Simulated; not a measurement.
# SiGeO (triplet): trial inputs and their diagnosis

3 inputs are run for SiGeO (triplet) as typed; the log has to tell whether the result can be used and what must change.

Computed with an electronic-structure code, Gaussian basis. Level: the settings change from run to run.

26 further runs of the same task are left out: 4 for a known fault of the program, 11 that didn't finish, 11 set aside as unsound or not needed.

## 1. The geometry

The geometry is a PBE0/def2-TZVP stationary point (not a proven minimum). No spin-orbit coupling is included. 

3 atoms, charge 0, spin multiplicity 3.

Atoms are counted from 1 here; the program's logs count them from 0.

Bond lengths: Ge1–Si2 2.335 Å, Si2–O3 1.514 Å. Angles: Ge1–Si2–O3 180.0°.

## 2. Input 1

Input file in.yaml:

```yaml
crystal:
  periodic: [false, false, false]
  atoms:
    - {symbol: Ge, position_ang: [0.000000, 0.000000, 2.061200]}
    - {symbol: Si, position_ang: [0.000000, 0.000000, -0.273700]}
    - {symbol: O, position_ang: [0.000000, 0.000000, -1.787500]}
basis:
  gaussian: {orbitals: STO-3G}
correlation: {active_space: {window: {electrons: 4, orbitals: 4}}}
magnetization: {spin_polarized: true, initial_magnetization: 2}
```

On the command line:

```
$ dft run in.yaml --threads 1 --pin off --events-out ev --progress --plain --max-ram 2393MiB
```

The log of the run:

```text
Error: invalid value for `correlation.active_space`: it starts from restricted Hartree–Fock orbitals; set hamiltonian.xc: hf without magnetization.spin_polarized
```

It took 0.03 s on 1 thread of Arm Neoverse V1, shared host.

What is wrong: The run was refused. An active space is asked on unrestricted orbitals. Cure: drop spin_polarized: true.

## 3. Input 2

Input file in.yaml:

```yaml
crystal:
  periodic: [false, false, false]
  atoms:
    - {symbol: Ge, position_ang: [0.000000, 0.000000, 2.061200]}
    - {symbol: Si, position_ang: [0.000000, 0.000000, -0.273700]}
    - {symbol: O, position_ang: [0.000000, 0.000000, -1.787500]}
basis:
  gaussian: {orbitals: 6-31G, fitting: {mean_field: def2-universal-jkfit}}
magnetization: {spin_polarized: false, initial_magnetization: 2}
correlation: {method: fic_mrcisd_q, electrons: valence, active_space: {window: {electrons: 4, orbitals: 4}, states: [{multiplicity: 3, weights: [1, 1]}], root: 2}}
```

Same command.

The log of the run:

```text
Error: the active space averages no state 2, counted from zero
```

Run time: 0.03 s. Hardware: 1 thread of Arm Neoverse V1, shared host.

What is wrong: The run was refused. The root asked for lies beyond the states averaged. Cure: average more states or name a lower root.

## 4. Input 3

Input file in.yaml:

```yaml
crystal:
  periodic: [false, false, false]
  atoms:
    - {symbol: Ge, position_ang: [0.000000, 0.000000, 2.061200]}
    - {symbol: Si, position_ang: [0.000000, 0.000000, -0.273700]}
    - {symbol: O, position_ang: [0.000000, 0.000000, -1.787500]}
basis:
  gaussian: {orbitals: cc-pVDZ}
magnetization: {spin_polarized: false, initial_magnetization: 2}
correlation: {method: qcisd_t, electrons: outside_noble_gas}
```

Launched as before.

The log of the run:

```text
Error: YAML parse error: error: line 10 column 23: unknown variant `qcisd_t`, expected one of mp2, rpa, ccsd, ccsd_t, bccd, bccd_t, ccsdt, ccsdt_q, ccsdt_q_b, ccsdtq, fci, sc_nevpt2, fic_nevpt4_sd, fic_mrcisd_q, fic_mrcisd_q_relaxed
  --> <input>:10:23
   |
 8 |   gaussian: {orbitals: cc-pVDZ}
 9 | magnetization: {spin_polarized: false, initial_magnetization: 2}
10 | correlation: {method: qcisd_t, electrons: outside_noble_gas}
   |                       ^ unknown variant `qcisd_t`, expected one of mp2, rpa, ccsd, ccsd_t, bccd, bccd_t, ccsdt, ccsdt_q, ccsdt_q_b, ccsdtq, fci, sc_nevpt2, fic_nevpt4_sd, fic_mrcisd_q, fic_mrcisd_q_relaxed
```

It took 0.03 s on 1 thread of Arm Neoverse V1, shared host.

Diagnosis: The run was refused. The method's name isn't one that the program knows. Cure: name one from the list in the message.

## 5. How the runs ended

```csv
input,level,ended,cause,time
1,"CASSCF(4,4)/STO-3G",refused,an active space is asked on unrestricted orbitals,0.03 s
2,"MRCISD+Q(4,4)/6-31G",refused,the root asked for lies beyond the states averaged,0.03 s
3,'qcisd_t'/cc-pVDZ,refused,the method's name isn't one that the program knows,0.03 s
```

3 refused.
